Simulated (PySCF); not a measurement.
# C2H8BFP2: the cost of one run

Computed with PySCF 2.14.0, with density-fitted response routines of our own, on a single molecule in the gas phase. Atoms are numbered from 0 throughout.

### Step 1. The starting structure

14 atoms, charge 0, multiplicity 1; geometry from: GFN2-xTB.

Bonds of the start (Å): C0–C1 1.32, C1–B2 1.58, B2–F3 1.37, B2–P4 2.00, B2–P5 2.10, C0–H6 1.08, C0–H7 1.09, C1–H8 1.08, P4–H9 1.38, P4–H10 1.38, P5–H11 1.39, P5–H12 1.38, P5–H13 1.38.

### Step 2. Ultraviolet spectrum: PBE0/def2-SVPD

Job settings and geometry (Å):

```
{"job": {"kind": "uv", "xc": "PBE0", "basis": "def2-SVPD", "nstates": 8, "ntriplets": 3}, "charge": 0, "multiplicity": 1}
C      1.931602    -0.282876    -0.485762
C      1.243700    -0.792517     0.524486
B     -0.154063    -0.271890     1.041332
F     -0.274965    -0.005132     2.380080
P     -1.790473    -1.104661     0.249783
P     -0.583466     1.583722     0.148086
H      2.869269    -0.688075    -0.829953
H      1.571467     0.590154    -1.022753
H      1.656208    -1.657594     1.032488
H     -2.426498    -1.344351     1.454173
H     -1.342626    -2.407122     0.144391
H      0.049693     2.824089     0.142195
H     -0.956743     1.541696    -1.177782
H     -1.793781     2.014082     0.657094
```

Method: TDDFT PBE0/def2-SVPD, vertical, gas phase, core orbitals frozen in the response.

Run with:

```sh
$ OMP_NUM_THREADS=1 python probes_run.py task.json out
```

This one command runs all jobs of the session in turn.

**Question.** How long does this job take on 1 thread of Arm Neoverse N1, shared host, and how much memory does it need?

About 59 s, with a peak of 0.79 GiB.
